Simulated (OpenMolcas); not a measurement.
**A workflow on B**

We compute a series of 9 runs (ROHF/def2-SVP, CASSCF(3,4)/def2-SVP, CASPT2(3,4)/def2-SVP, CASPT2[IPEA 0](3,4)/def2-SVP, SC-NEVPT2(3,4)/def2-SVP, PC-NEVPT2(3,4)/def2-SVP, MC-PDFT[tPBE](3,4)/def2-SVP, MC-PDFT[ftPBE](3,4)/def2-SVP, and more) of B. 

The calculation is run with OpenMolcas 26.06.

88 further runs of the same task are left out: 88 set aside as unsound or not needed.

## 1. A single-point energy at ROHF/def2-SVP (run 1)

Input file input.xyz:

```xyz
1

B      0.000000     0.000000     0.000000
```

Input file step1.inp:

```
&GATEWAY
  BasLib=$CurrDir
  Coord=input.xyz
  Basis=def2-SVP
  Group=NoSym

&SEWARD

&SCF
  UHF
  Spin=2
  PrOrbitals=0

&RASSCF
  FileOrb=$Project.UnaOrb
  Spin=2
  Nactel=1 0 0
  Inactive=2
  Ras2=1
  OutOrbitals=Canonical
  OrbListing=Nothing
```

The basis set def2-SVP is read from a file made from the Basis Set Exchange's data (not shown).

Started as:

```console
$ export MOLCAS_MEM=1860
$ pymolcas step1.inp > step1.log
```

Standard output:

```text
--- Start Module: gateway ---
[...]
--- Stop Module: gateway /rc=_RC_ALL_IS_WELL_ ---
[...]
      Basis functions           14
[...]
--- Start Module: scf ---
[...]
       Convergence after   8 Iterations
[...]
::    Total SCF energy                                -24.5005548242
[...]
      Total spin, S                                     0.5028143485
[...]
--- Stop Module: scf /rc=_RC_ALL_IS_WELL_ ---
--- Start Module: rasscf ---
[...]
      Number of active orbitals                  1
[...]
      Spin quantum number                      0.5
[...]
      Active orbitals                            1
[...]
      Number of CSFs                             1
[...]
      Number of root(s) required                 1
[...]
      Convergence after  7 iterations
[...]
      printout of CI-coefficients larger than  0.05 for root  1
      energy=     -24.497578
      conf/sym  1     Coeff  Weight
             1  u   1.00000 1.00000
      Natural orbitals and occupation numbers for root  1
      sym 1:   1.000000
      ************************************************************************************************************************
      *                                                    Final results                                                     *
[...]
::    RASSCF root number  1 Total energy:    -24.49757764
[...]
      Total electronic charge=    5.000000
      Total            charge=    0.000000
[...]
      Dipole Moment (debye):
      Origin of the operator (angstrom)=    0.0000    0.0000    0.0000
                   X=  4.0722E-16               Y=  5.1574E-16               Z=  5.4175E-16           Total=  8.5165E-16
      Quadrupole Moment (debye*angstrom):
[...]
--- Stop Module: rasscf /rc=_RC_ALL_IS_WELL_ ---
[...]
```

Wall time 3.6 s (1 thread of Intel Xeon Platinum 8259CL at 2.50GHz (Skylake/Cascade Lake), shared host); peak memory 0.37 GiB.

## 2. The B atom: the energy at CASSCF(3,4)/def2-SVP (run 2)

input.xyz is that of step 1.

Input file step2.inp:

```
&GATEWAY
 BasLib = $CurrDir
 Coord = input.xyz
 Basis = def2-SVP
 Group = NoSym

&SEWARD

&RASSCF
 FileOrb = $CurrDir/step1.RasOrb
 Spin = 2
 Nactel = 3 0 0
 Inactive = 1
 Ras2 = 4
 OrbListing = Nothing
 OrbAppear = Compact
```

The basis set def2-SVP is read from a file made from the Basis Set Exchange's data (not shown).

Run the same way, it converges to -24.53167 Eh (log not shown).

Runs 3 to 7 aren't shown in full; the table further down has their settings and results.

## 3. The B atom: a single-point energy at MC-PDFT[ftPBE](3,4)/def2-SVP (run 8)

input.xyz is that of step 2.

Input file step8.input:

```
* B MC-PDFT
&GATEWAY
BasLib = $CurrDir
Coord = input.xyz
Basis = def2-SVP
Group = NoSym
&SEWARD
&RASSCF
FileOrb = $CurrDir/step2.RasOrb
Spin = 2
Nactel = 3 0 0
Inactive = 1
Ras2 = 4
OrbListing = Nothing
OrbAppear = Compact
&MCPDFT
KSDFT = FT:PBE
```

The basis set def2-SVP is read from a file made from the Basis Set Exchange's data (not shown).

Run the same way, it converges to -24.59470 Eh (log not shown).

## 4. The B atom: a single-point energy at MRCI(3,4)/def2-SVP (run 9)

input.xyz is that of step 3.

Input file step9.input:

```
&GATEWAY
BasLib=$CurrDir
Coord=input.xyz
Basis=def2-SVP
Group=NoSym
&SEWARD
&RASSCF
FileOrb=$CurrDir/step2.RasOrb
Spin=2
Nactel=3 0 0
Inactive=1
Ras2=4
OrbListing=Nothing
OrbAppear=Compact
&MOTRA
LumOrb
Frozen=1
&GUGA
Electrons=3
Spin=2
Inactive=0
Active=4
CIAll=1
&MRCI
SDCI
```

The basis set def2-SVP is read from a file made from the Basis Set Exchange's data (not shown).

Run the same way, it converges to -24.55873 Eh (log not shown).

## 5. The series

```tsv
run	level	active rule	inactive	energy (Eh)	dipole moment (D) of the reference	wall time
1	ROHF/def2-SVP	–	–	-24.497578	0.00	3.6 s
2	CASSCF(3,4)/def2-SVP	full valence	1	-24.531665	0.00	2.4 s
3	CASPT2(3,4)/def2-SVP	full valence	1	-24.551362	0.00	2.4 s
4	CASPT2[IPEA 0](3,4)/def2-SVP	full valence	1	-24.554062	0.00	2.3 s
5	SC-NEVPT2(3,4)/def2-SVP	full valence	1	-24.551458	0.00	2.5 s
6	PC-NEVPT2(3,4)/def2-SVP	full valence	1	-24.551497	0.00	2.2 s
7	MC-PDFT[tPBE](3,4)/def2-SVP	full valence	1	-24.585077	0.00	2.8 s
8	MC-PDFT[ftPBE](3,4)/def2-SVP	full valence	1	-24.594698	0.00	2.6 s
9	MRCI(3,4)/def2-SVP	full valence	1	-24.558727	0.00	2.6 s
```

## 6. Results

| quantity | value |
| --- | --- |
| B atom, run 9: total energy | -24.55873 Eh |
| B atom, run 9: dipole moment (CASSCF density) | 0.00 D |

In words: Below the ROHF energy at the same shape and in the same basis (def2-SVP): CASSCF(3,4) -34.1 mEh; CASPT2(3,4) -53.8 mEh; CASPT2[IPEA 0](3,4) -56.5 mEh; SC-NEVPT2(3,4) -53.9 mEh; PC-NEVPT2(3,4) -53.9 mEh; MRCI(3,4) -61.1 mEh. Active-space methods hold only the correlation inside their space unless a perturbation or CI step follows. All runs together took 23 s, the longest 3.6 s.
